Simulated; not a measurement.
# PrAl3Mo2: one candidate of a structure search, part 3 of 3

Aim: relax a trial structure of PrAl3Mo2 and see where it ends.

DFT PBE, scalar-relativistic, plane waves, PAW; 4f electrons in the core of a trivalent norm-conserving potential.

## Step 6: A run with other settings

Contents of input.yaml:

```yaml
crystal:
  lattice:
    - [1.9832264264, -6.4160450129, 0.0]
    - [1.9832264264, 6.4160450129, 0.0]
    - [0.0, 0.0, 4.4689568483]
  atoms:
    - { symbol: Pr, position: [0.0, 0.0, 0.0] }
    - { symbol: Al, position: [0.5, 0.5, 0.5] }
    - { symbol: Al, position: [0.3191806804, 0.6808193196, 0.0] }
    - { symbol: Al, position: [0.6808193196, 0.3191806804, 0.0] }
    - { symbol: Mo, position: [0.1870119535, 0.8129880465, 0.5] }
    - { symbol: Mo, position: [0.8129880465, 0.1870119535, 0.5] }
kpoints:
  mp_grid: { grid: [10, 10, 8] }
hamiltonian:
  xc: pbe
  pseudopotentials:
    kind: paw
    paw: { Pr: "pseudopotentials/pbe/nc/lanthanide_3plus/Pr.nc.paw" }
scf:
  occupations: { method: gaussian, width: 0.1 }
  convergence: { dr2_threshold: 0.0001 }
output:
  forces: true
  eigenvalues: true
  stress: true
```

Started as:

```bash
> dft run input.yaml --threads 1 --pin off --max-ram 2560MiB --backend cpu --events-out ev --progress --plain --runs-dir out
```

What it wrote, shortened:

```text
Warning: scf.convergence.dr2_threshold = 1e-4 eV is looser than this run's default, which is 1e-7 eV or tighter. The error in the forces grows as the threshold's square root, so leave the key out unless less accurate forces are enough
Warning: output.stress: scf.convergence.dr2_threshold = 1e-4 eV is looser than the 6e-10 eV advised for a printed stress (1e-10 eV for each atom of the cell: 6). What an SCF threshold leaves in a stress goes as its square root, and in the free energy as the threshold itself, and one [...]
Warning: RAYON_NUM_THREADS=1 ignored (pool sized by the plan → 1); use --threads N
[...]
Free energy (F): -12526.582207 eV
[...]
E sigma→0 (E₀):  -12526.572477 eV
Entropy (-TS):   -0.019460 eV (-3.243 meV/atom)
Fermi energy:    12.224528 eV
[...]
--- Forces (eV/Å), atoms counted from 1 ---
  atom   1  Pr     0.00000000     0.00000000     0.00000000
  atom   2  Al     0.00000000     0.00000000     0.00000000
  atom   3  Al     0.00000000     0.00064096     0.00000000
  atom   4  Al     0.00000000    -0.00064096     0.00000000
  atom   5  Mo     0.00000000     0.00244721     0.00000000
  atom   6  Mo     0.00000000    -0.00244721     0.00000000
[...]
--- Stress (GPa, compression-positive) ---
        0.015497       0.000000       0.000000
        0.000000       0.016499       0.000000
        0.000000       0.000000       0.004564
  P = ⅓ Tr σ = 0.0122 GPa (0.122 kbar)
--- Band table (eV; the first three rows and the last of 155) ---
[...]
```

Run time: 1.7 min. Hardware: 1 thread of Arm Neoverse N1, shared host; peak memory 0.92 GiB.

## Step 7: Checking the result

The run converged and reported no error, with warnings (force scf threshold loose, mixed paw set, stress scf threshold loose). Its log warns: «scf.convergence.dr2_threshold = 1e-4 eV is looser than this run's default, which is 1e-7 eV or tighter. The error in the forces grows as the threshold's square root ...»

In the input, scf.convergence.dr2_threshold is 0.0001. The threshold is looser than the default, so the loop may stop short of self-consistency.

The way back: delete scf.convergence.dr2_threshold (the default then holds).

| run | ending | energy change | pressure (GPa) | gap (eV) | force (eV/Å) | cycles | time |
| --- | --- | --- | --- | --- | --- | --- | --- |
| step 5 | converged | 0 | 0.0 | 0.00 | 0.00 | - | 16 min |
| altered | converged | 0.0 meV/atom | 0.0 | 0.00 | 0.00 | 7 | 1.7 min |

Changing the convergence setting and cutoff hardly moves the energy: 0.0 meV/atom.

## Step 8: Results

The summary covers parts 1 to 3. Changes of volume or cell count from the first structure of part 1.

| quantity | value |
| --- | --- |
| symmetry at the end (tolerance 0.05 Å) | space group Cmmm (No. 65) |
| conventional cell | a = 3.966 Å, b = 12.832 Å, c = 4.469 Å, α = 90.00°, β = 90.00°, γ = 90.00° |
| volume | 18.96 Å³/atom |
| energy over the elements | +0.09 eV/atom |
| gap on the mesh | none (metal) |

The space group Cmmm (No. 65) is kept, and the volume per atom shrinks by 2.9 % from the first guess. With a positive formation energy it can't be a ground state. No finished test with a distortion of lower symmetry is shown, so the end may be a saddle point. Spin-orbit coupling is left out for Pr. The lanthanide's 4f electrons sit in the core of its potential, so it is trivalent by construction and shows no f bands or moments. Other magnetic orders were not searched.

